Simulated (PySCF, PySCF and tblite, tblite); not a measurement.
# phenyl formate (C7H6O2): a path driven as rotation about a bond, and NMR exchange

Aim: the barrier and rate of rotation about a bond in phenyl formate (C7H6O2) (`O=COc1ccccc1`), and what it does to NMR lines.

Computed with tblite 0.8.0 (tight binding) and PySCF 2.14.0 (DFT, with response routines of our own); each step states its level. Atoms count from 0 throughout.

## 1. The molecule as given

15 atoms, charge 0, multiplicity 1; geometry from: force field or distance geometry start.

Bonds of the start (Å): C1–H9 1.10, C1–O2 1.36, C3–C4 1.38, C3–C8 1.40, C4–C5 1.40, C4–H10 1.09, C5–C6 1.39, C5–H11 1.08, C6–C7 1.40, C6–H12 1.09, C7–C8 1.39, C7–H13 1.09, C8–H14 1.07, O0–C1 1.23, O2–C3 1.41.

## 2. GFN2-xTB relaxation, start minimum

What the job is given:

```
{"job": {"xc": "GFN2-xTB", "basis": "xTB", "kind": "relax"}, "charge": 0, "multiplicity": 1}
O      2.430800    -0.169300     1.667400
C      2.760700    -0.051700     0.492500
O      1.979800     0.053500    -0.621900
C      0.596200     0.038600    -0.375400
C     -0.139500     1.182100    -0.629300
C     -1.524000     1.173000    -0.443800
C     -2.151800     0.015500     0.003200
C     -1.402300    -1.138600     0.259900
C     -0.022600    -1.143200     0.062200
H      3.810700    -0.029300     0.171600
H      0.353000     2.080400    -0.994600
H     -2.106600     2.065700    -0.636900
H     -3.233800     0.008500     0.171200
H     -1.901500    -2.046300     0.599200
H      0.546600    -2.030700     0.252800
```

Launch:

```bash
> OMP_NUM_THREADS=1 python ens_run.py task.json out
```

One launch serves the whole session.

Output:

```text
step      E/eV     max force
  0    -711.76113    2.838
  1    -711.83063    2.943
  2    -711.88225    0.486
  3    -711.88958    0.189
  4    -711.89374    0.118
  5    -711.89484    0.071
  6    -711.89530    0.076
  7    -711.89569    0.069
  8    -711.89605    0.054
  9    -711.89631    0.049
 10    -711.89654    0.044
 11    -711.89677    0.053
 12    -711.89696    0.037
 13    -711.89712    0.036
 14    -711.89733    0.053
 15    -711.89764    0.060
 16    -711.89808    0.069
 17    -711.89862    0.069
 18    -711.89926    0.064
 19    -711.90009    0.077
 20    -711.90117    0.099
 21    -711.90228    0.076
 22    -711.90315    0.075
 23    -711.90399    0.066
 24    -711.90494    0.093
 25    -711.90603    0.097
 26    -711.90727    0.101
 27    -711.90841    0.187
 28    -711.90884    0.218
 29    -711.91018    0.153
 30    -711.91084    0.079
 31    -711.91150    0.060
 32    -711.91219    0.067
 33    -711.91292    0.075
 34    -711.91352    0.162
 35    -711.91389    0.086
 36    -711.91447    0.047
 37    -711.91516    0.053
 38    -711.91553    0.052
 39    -711.91621    0.047
 40    -711.91670    0.058
 41    -711.91709    0.059
 42    -711.91744    0.056
 43    -711.91782    0.062
 44    -711.91820    0.053
 45    -711.91848    0.038
 46    -711.91868    0.030
 47    -711.91886    0.045
 48    -711.91905    0.035
 49    -711.91930    0.041
 50    -711.91961    0.045
 51    -711.91988    0.039
 52    -711.92015    0.032
 53    -711.92032    0.024
 54    -711.92041    0.023
 55    -711.92047    0.024
 56    -711.92052    0.021
 57    -711.92057    0.028
 58    -711.92062    0.025
 59    -711.92065    0.019
 60    -711.92068    0.014
 61    -711.92071    0.014
 62    -711.92076    0.015
 63    -711.92083    0.019
 64    -711.92092    0.018
 65    -711.92099    0.022
 66    -711.92104    0.031
 67    -711.92107    0.035
 68    -711.92110    0.040
 69    -711.92114    0.030
 70    -711.92117    0.022
 71    -711.92119    0.011
 72    -711.92120    0.012
 73    -711.92122    0.017
 74    -711.92123    0.021
 75    -711.92125    0.014
 76    -711.92127    0.014
 77    -711.92127    0.015
 78    -711.92129    0.015
 79    -711.92130    0.013
 80    -711.92131    0.011
 81    -711.92133    0.010
 82    -711.92135    0.009
 83    -711.92136    0.007
 84    -711.92137    0.009
 85    -711.92137    0.008
 86    -711.92138    0.003
 87    -711.92138    0.006
 88    -711.92138    0.006
 89    -711.92138    0.004
 90    -711.92138    0.001
```

Relaxing gained 0.160 eV and moved the atoms by 0.30 Å on average (rms).

## 3. Relaxed scan, rotation

What the job is given:

```
{"job": {"xc": "GFN2-xTB", "basis": "xTB", "coordinate": [["t", [0, 1, 2, 3], 0.5], ["t", [9, 1, 2, 3], 0.5]], "kind": "drive"}, "charge": 0, "multiplicity": 1}
O      2.634752    -0.930712     1.374577
C      2.832135    -0.226796     0.430729
O      1.949626     0.347966    -0.370447
C      0.572039     0.177063    -0.221784
C     -0.215628     1.248650    -0.625353
C     -1.591987     1.151843    -0.550103
C     -2.182051    -0.008442    -0.075377
C     -1.390531    -1.072924     0.317874
C     -0.009549    -0.991370     0.246004
H      3.837761     0.071976     0.082600
H      0.264644     2.142004    -0.992548
H     -2.204052     1.984759    -0.861477
H     -3.257234    -0.082213    -0.014484
H     -1.846291    -1.980421     0.683819
H      0.601951    -1.823392     0.554058
```

Output:

```text
point  coordinate     E/eV
  0    103.700     -711.89282
  1    118.300     -711.81243
  2    133.000     -711.71175
  3    148.000     -711.57458
  4    163.500     -711.46690
  5    179.100     -711.41655
  6    194.800     -711.44527
  7    210.100     -711.52889
  8    225.000     -711.62806
  9    239.800     -711.71251
 10    254.500     -711.76330
 11    269.100     -711.77208
```

The highest point is number 5, 11.0 kcal/mol above the first.

## 4. Nudged elastic band, leg 1

The job, as its differences from that of step 3:

```diff
@@ -1,2 +1,2 @@
-{"job": {"xc": "GFN2-xTB", "basis": "xTB", "coordinate": [["t", [0, 1, 2, 3], 0.5], ["t", [9, 1, 2, 3], 0.5]], "kind": "drive"}, "charge": 0, "multiplicity": 1}
+{"job": {"xc": "GFN2-xTB", "basis": "xTB", "kind": "neb"}, "charge": 0, "multiplicity": 1}
 O      2.634752    -0.930712     1.374577
```

Output:

```text
image   E - E0 / eV
  0       0.0000
  1       0.0125
  2       0.0384
  3       0.2824
  4       0.5064
  5       0.2495
  6       0.1458
```

The highest point is number 4, 11.7 kcal/mol above the first.

## 5. Saddle search, leg 1

What the job is given:

```
{"job": {"xc": "GFN2-xTB", "basis": "xTB", "kind": "saddle"}, "charge": 0, "multiplicity": 1}
O      3.313574    -1.341037    -0.184350
C      2.820777    -0.379396     0.306990
O      1.941203     0.441674    -0.310164
C      0.577083     0.260195    -0.197365
C     -0.237626     1.244541    -0.742839
C     -1.610529     1.113416    -0.659484
C     -2.173922     0.011633    -0.035958
C     -1.355375    -0.961505     0.508361
C      0.022356    -0.844474     0.433120
H      3.096588    -0.001393     1.313642
H      0.219118     2.093772    -1.224838
H     -2.243125     1.878452    -1.082876
H     -3.246723    -0.086446     0.026039
H     -1.785851    -1.822150     0.997272
H      0.662451    -1.607282     0.852452
```

Output:

```text
step      E/eV     max force
  0    -711.41502   0.0566
  1    -711.41583   0.2468
  2    -711.41588   0.0464
  3    -711.41608   0.1778
  4    -711.41620   0.0312
  5    -711.41632   0.0509
  6    -711.41634   0.0000
lowest wavenumbers (cm-1): -260.8 64.8 136.2 200.0 351.0 377.4
```

Point group C1; 1 imaginary mode, 261i cm⁻¹, carried by H9, O0, O2, C1. Steps downhill from it reached both ends.

## 6. Shieldings, start: PBE0/pcSseg-1

What the job is given:

```
{"job": {"kind": "nmr", "xc": "PBE0", "basis": "pcSseg-1", "pop": false}, "charge": 0, "multiplicity": 1}
O      2.634752    -0.930712     1.374577
C      2.832135    -0.226796     0.430729
O      1.949626     0.347966    -0.370447
C      0.572039     0.177063    -0.221784
C     -0.215628     1.248650    -0.625353
C     -1.591987     1.151843    -0.550103
C     -2.182051    -0.008442    -0.075377
C     -1.390531    -1.072924     0.317874
C     -0.009549    -0.991370     0.246004
H      3.837761     0.071976     0.082600
H      0.264644     2.142004    -0.992548
H     -2.204052     1.984759    -0.861477
H     -3.257234    -0.082213    -0.014484
H     -1.846291    -1.980421     0.683819
H      0.601951    -1.823392     0.554058
```

Output:

```text
coarse grid: 13496 points
cycle   1  E = -420.0523809757  dE =  1.851e+00  |g| = 8.732e-01  |ddm| = 3.851e+00
cycle   2  E = -419.6961123602  dE =  3.563e-01  |g| = 1.622e+00  |ddm| = 1.601e+00
cycle   3  E = -420.1866827052  dE = -4.906e-01  |g| = 2.849e-01  |ddm| = 1.166e+00
cycle   4  E = -420.2012526574  dE = -1.457e-02  |g| = 8.136e-02  |ddm| = 2.418e-01
cycle   5  E = -420.2022547940  dE = -1.002e-03  |g| = 2.416e-02  |ddm| = 5.279e-02
cycle   6  E = -420.2023775121  dE = -1.227e-04  |g| = 6.264e-03  |ddm| = 2.268e-02
cycle   7  E = -420.2023859138  dE = -8.402e-06  |g| = 2.336e-03  |ddm| = 7.349e-03
final grid: 133104 points
cycle   8  E = -420.2759804307  dE = -1.758e-05  |g| = 1.318e-02  |ddm| = 4.587e-02
cycle   9  E = -420.2759338261  dE =  4.660e-05  |g| = 2.056e-02  |ddm| = 2.296e-02
cycle  10  E = -420.2760133919  dE = -7.957e-05  |g| = 1.975e-03  |ddm| = 1.379e-02
cycle  11  E = -420.2760141646  dE = -7.727e-07  |g| = 4.668e-04  |ddm| = 1.622e-03
cycle  12  E = -420.2760141977  dE = -3.302e-08  |g| = 1.780e-04  |ddm| = 4.168e-04
cycle  13  E = -420.2760142039  dE = -6.234e-09  |g| = 5.103e-05  |ddm| = 1.810e-04
cycle  14  E = -420.2760142045  dE = -5.733e-10  |g| = 2.020e-05  |ddm| = 6.035e-05
converged SCF energy = -420.2760142045

GIAO shielding tensors (ppm)
atom      isotropic    diamagn.    paramagn.     s11        s22        s33       span
  0 O     -109.871     402.629    -512.499   -412.408   -216.146    298.942    711.350
  1 C       24.071     243.051    -218.979    -83.717     71.927     84.004    167.721
  2 O       87.432     401.674    -314.243    -75.100    129.750    207.645    282.745
  3 C       29.173     257.397    -228.224    -66.239     43.850    109.909    176.148
  4 C       61.338     252.729    -191.391    -28.738     45.310    167.442    196.181
  5 C       52.248     254.069    -201.821    -57.703     37.557    176.889    234.591
  6 C       55.597     254.193    -198.596    -52.854     39.407    180.239    233.093
  7 C       52.422     254.480    -202.057    -56.524     36.859    176.931    233.455
  8 C       59.455     255.754    -196.299    -27.690     30.996    175.058    202.747
  9 H       23.375      24.758      -1.382     18.409     23.884     27.834      9.426
 10 H       24.310      31.535      -7.225     20.582     24.370     27.978      7.396
 11 H       23.991      30.170      -6.179     20.608     24.571     26.796      6.188
 12 H       24.200      30.125      -5.925     20.944     24.892     26.764      5.820
 13 H       24.004      30.863      -6.859     20.613     24.515     26.883      6.270
 14 H       23.284      33.197      -9.913     18.117     23.128     28.606     10.489
```

Run time: 47 s. Hardware: 1 thread of Intel Xeon at 2.70GHz, shared host; peak memory 0.89 GiB.

Key values: HOMO -7.32 eV, LUMO -0.71 eV; dipole 1.88 D.

[end of part 1 of 2]
